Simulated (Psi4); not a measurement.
# GeTe (SMILES [Ge][Te]) at PBE0/def2-TZVP (core potential)

What is the vertical ionisation energy of GeTe at PBE0/def2-TZVP (core potential)? The job is set up through a Python script.

The results are computed with Psi4 1.11.

2 further runs of the same task are left out: 2 that didn't finish.

### 1 The molecule

GeTe: 2 atoms, total charge 0, spin state singlet. SMILES: `[Ge][Te]`. Geometry: the measured bond length.

Bond lengths: Ge1–Te2 2.340 Å.

### 2 Energy and gradient at PBE0/def2-TZVP (core potential)

gete.xyz reads:

```xyz
2
GeTe
Ge     0.000000     0.000000     0.000000
Te     0.000000     0.000000     2.340165
```

gete.py reads:

```python
import psi4

psi4.set_memory('1600 MB')
psi4.set_num_threads(1)
psi4.set_output_file('gete.out', False)

with open('gete.xyz') as f:
    atoms = ''.join(f.readlines()[2:])
geom = psi4.geometry('0 1\n' + atoms + 'symmetry c1')

psi4.set_options({
    'basis': 'def2-TZVP',
    'puream': True,
    'e_convergence': 1e-09,
    'd_convergence': 1e-08,
    'scf_type': 'pk',
    'dft_radial_points': 99,
    'dft_spherical_points': 590,
})

energy_value, wavefunction = psi4.gradient("pbe0", return_wfn=True)
psi4.oeprop(wavefunction, "LOWDIN_CHARGES", "MULLIKEN_CHARGES", "MAYER_INDICES", title="PBE0")
print('gradient / Eh bohr^-1')
print(energy_value.np.round(6))
print(f'energy = {wavefunction.energy():.10f} Eh')
for k, v in sorted(psi4.core.scalar_variables().items()):
    print(f'{k:45s} {v:18.10f}')
```

Command:

```
python gete.py
```

gete.out:

```text
[...]
    !!!  WARNING: ECP capability is in beta. Please check occupations closely.  !!!
[...]
  Running in c1 symmetry.
[...]
  Nuclear repulsion =  173.666428561473225
[...]
  Multiplicity = 1
[...]
  Nalpha       = 28
  Nbeta        = 28
[...]
    Number of basis functions: 98
[...]
   @RKS iter   1: -2343.23673730289784   -3.79201e+00   3.05071e-02 DIIS/ADIIS
[...]
   @RKS iter  12: -2344.81092655558632   -1.81899e-12   9.92101e-09 DIIS
[...]
    Orbital Energies [Eh]
    ---------------------
    Doubly Occupied:
       1A   -399.131515     2A    -49.947721     3A    -44.429032
       4A    -44.429032     5A    -44.426561     6A     -6.313217
       7A     -6.309550     8A     -4.469117     9A     -4.469117
      10A     -4.462046    11A     -4.430100    12A     -4.430100
      13A     -4.429454    14A     -1.607289    15A     -1.605609
      16A     -1.605609    17A     -1.605471    18A     -1.605471
      19A     -1.264990    20A     -1.264990    21A     -1.259284
      22A     -1.259284    23A     -1.258788    24A     -0.643944
      25A     -0.459272    26A     -0.267933    27A     -0.259560
      28A     -0.259560
[...]
  @RKS Final Energy: -2344.81092655558632
   => Energetics <=
    Nuclear Repulsion Energy =            173.6664285614732250
    One-Electron Energy =               -3708.5581162060352653
    Two-Electron Energy =                1265.3510556462370005
    DFT Exchange-Correlation Energy =     -75.2702945572612236
    Empirical Dispersion Energy =           0.0000000000000000
    VV10 Nonlocal Energy =                  0.0000000000000000
    Total Energy =                      -2344.8109265555863203
[...]
 Multipole Moments:
 ------------------------------------------------------------------------------------
     Multipole            Electronic (a.u.)      Nuclear  (a.u.)        Total (a.u.)
 ------------------------------------------------------------------------------------
 L = 1.  Multiply by 2.5417464519 to convert [e a0] to [Debye]
 Dipole X            :         -0.0000001            0.0000000           -0.0000001
 Dipole Y            :         -0.0000000            0.0000000           -0.0000000
 Dipole Z            :         51.2136170          -51.6995702           -0.4859533
 Magnitude           :                                                    0.4859533
[...]
  -Total Gradient:
     Atom            X                  Y                   Z
    ------   -----------------  -----------------  -----------------
       1       -0.000000003095    -0.000000000353    -0.000612434049
       2        0.000000003095     0.000000000354     0.000633134906
[...]
  Mulliken Charges: (a.u.)
   Center  Symbol    Alpha    Beta     Spin     Total
       1    GE    15.91444 15.91444  0.00000  0.17111
       2    TE    12.08556 12.08556  0.00000 -0.17111
   Total alpha = 28.00000, Total beta = 28.00000, Total charge = -0.00000
  Lowdin Charges: (a.u.)
   Center  Symbol    Alpha    Beta     Spin     Total
       1    GE    15.99212 15.99212  0.00000  0.01577
       2    TE    12.00788 12.00788  0.00000 -0.01577
  Total alpha = 28.00000, Total beta = 28.00000, Total charge = -0.00000
[...]
```

Standard output:

```text
gradient / Eh bohr^-1
[[-0.       -0.       -0.000612]
 [ 0.        0.        0.000633]]
energy = -2344.8109265556 Eh
CURRENT ENERGY                                  -2344.8109265556
CURRENT REFERENCE ENERGY                        -2344.8109265556
DD SOLVATION ENERGY                                 0.0000000000
DFT FUNCTIONAL TOTAL ENERGY                     -2344.8109265556
DFT TOTAL ENERGY                                -2344.8109265556
DFT VV10 ENERGY                                     0.0000000000
DFT XC ENERGY                                     -75.2702945573
GRID ELECTRONS ALPHA                               28.0000004533
GRID ELECTRONS BETA                                28.0000004533
GRID ELECTRONS TOTAL                               56.0000009066
NUCLEAR REPULSION ENERGY                          173.6664285615
ONE-ELECTRON ENERGY                             -3708.5581162060
PCM POLARIZATION ENERGY                             0.0000000000
PE ENERGY                                           0.0000000000
SCF ITERATION ENERGY                            -2344.8109265556
SCF ITERATIONS                                     12.0000000000
SCF TOTAL ENERGY                                -2344.8109265556
TWO-ELECTRON ENERGY                              1265.3510556462
XC GRID RADIAL POINTS                              99.0000000000
XC GRID SPHERICAL POINTS                          590.0000000000
XC GRID TOTAL POINTS                           105570.0000000000
```

Wall time 16 s (1 thread of Intel Xeon Platinum 8488C (Sapphire Rapids), shared host); peak memory 0.66 GiB.

### 3 The doublet cation: a single-point energy at UPBE0/def2-TZVP (core potential)

gete.xyz is that of step 2.

calc.py reads:

```python
import psi4

psi4.set_memory(1600000000)
psi4.set_num_threads(1)
psi4.core.set_output_file('output.dat', False)

with open('gete.xyz') as f:
    atoms = ''.join(f.readlines()[2:])
molecule = psi4.geometry('1 2\n' + atoms + 'symmetry c1\nno_reorient\nno_com')

options = {'basis': 'def2-TZVP', 'reference': 'uks', 'puream': True, 'e_convergence': 1e-09, 'd_convergence': 1e-08, 'scf_type': 'pk', 'dft_radial_points': 99, 'dft_spherical_points': 590, 'maxiter': 100}
psi4.set_options(options)

e, wfn = psi4.energy('pbe0', return_wfn=True)
psi4.oeprop(wfn, 'DIPOLE', 'MAYER_INDICES', 'LOWDIN_CHARGES', title='PBE0')
print(f'total energy {e:.8f} hartree = {e * 27.211386:.5f} eV')
```

Command:

```
python calc.py
```

output.dat:

```text
[...]
    !!!  WARNING: ECP capability is in beta. Please check occupations closely.  !!!
[...]
  Running in c1 symmetry.
[...]
  Nuclear repulsion =  173.666428561473225
[...]
  Multiplicity = 2
[...]
  Nalpha       = 28
  Nbeta        = 27
[...]
    Number of basis functions: 98
[...]
   @UKS iter   1: -2343.14616730812668   -3.50483e+00   2.96049e-02 ADIIS/DIIS
[...]
   @UKS iter  17: -2344.47655591530565   -3.54703e-11   7.29141e-09 DIIS
[...]
   @S^2 Observed:                7.553012246E-01
[...]
    Orbital Energies [Eh]
    ---------------------
    Alpha Occupied:
       1A   -399.377927     2A    -50.193204     3A    -44.675400
       4A    -44.674045     5A    -44.671782     6A     -6.570741
       7A     -6.558590     8A     -4.716797     9A     -4.712552
      10A     -4.706305    11A     -4.699954    12A     -4.687089
      13A     -4.686071    14A     -1.874911    15A     -1.871816
      16A     -1.870015    17A     -1.861029    18A     -1.859705
      19A     -1.511247    20A     -1.510781    21A     -1.506119
      22A     -1.502865    23A     -1.502359    24A     -0.908460
      25A     -0.698402    26A     -0.526637    27A     -0.497516
      28A     -0.495470
    Alpha Virtual:
[...]
  @UKS Final Energy: -2344.47655591530565
   => Energetics <=
    Nuclear Repulsion Energy =            173.6664285614732250
    One-Electron Energy =               -3694.5841665443367674
    Two-Electron Energy =                1251.5352370498842447
    DFT Exchange-Correlation Energy =     -75.0940549823268810
    Empirical Dispersion Energy =           0.0000000000000000
    VV10 Nonlocal Energy =                  0.0000000000000000
    Total Energy =                      -2344.4765559153061076
[...]
 Multipole Moments:
 ------------------------------------------------------------------------------------
     Multipole            Electronic (a.u.)      Nuclear  (a.u.)        Total (a.u.)
 ------------------------------------------------------------------------------------
 L = 1.  Multiply by 2.5417464519 to convert [e a0] to [Debye]
 Dipole X            :         -0.0000044            0.0000000           -0.0000044
 Dipole Y            :         -0.0000005            0.0000000           -0.0000005
 Dipole Z            :       -104.0563107          106.1345025            2.0781918
 Magnitude           :                                                    2.0781918
[...]
```

On the terminal:

```text
total energy -2344.47655592 hartree = -63796.45653 eV
```

It took 11 s on 1 thread of Intel Xeon Platinum 8488C (Sapphire Rapids), shared host; peak memory 0.65 GiB.

### 4 Outcome

At PBE0/def2-TZVP (core potential):

```
                                          quantity           value
                        singlet GeTe: total energy  -2344.81093 Eh
                       singlet GeTe: dipole moment          1.24 D
                         singlet GeTe: HOMO energy        -7.06 eV
                         singlet GeTe: LUMO energy        -2.58 eV
                       singlet GeTe: HOMO–LUMO gap         4.48 eV
            singlet GeTe: largest force on an atom      0.033 eV/Å
                      doublet cation: total energy  -2344.47656 Eh
doublet cation: HOMO energy (highest over α and β)       -13.19 eV
 doublet cation: LUMO energy (lowest over α and β)       -11.15 eV
                              doublet cation: ⟨S²⟩           0.755
vertical ionisation energy (to the doublet cation)        9.099 eV
```

Removing an electron at fixed nuclei costs 9.10 eV (210 kcal/mol). −ε(HOMO) before ionisation, 7.06 eV, is 2.04 eV below this ionisation energy.
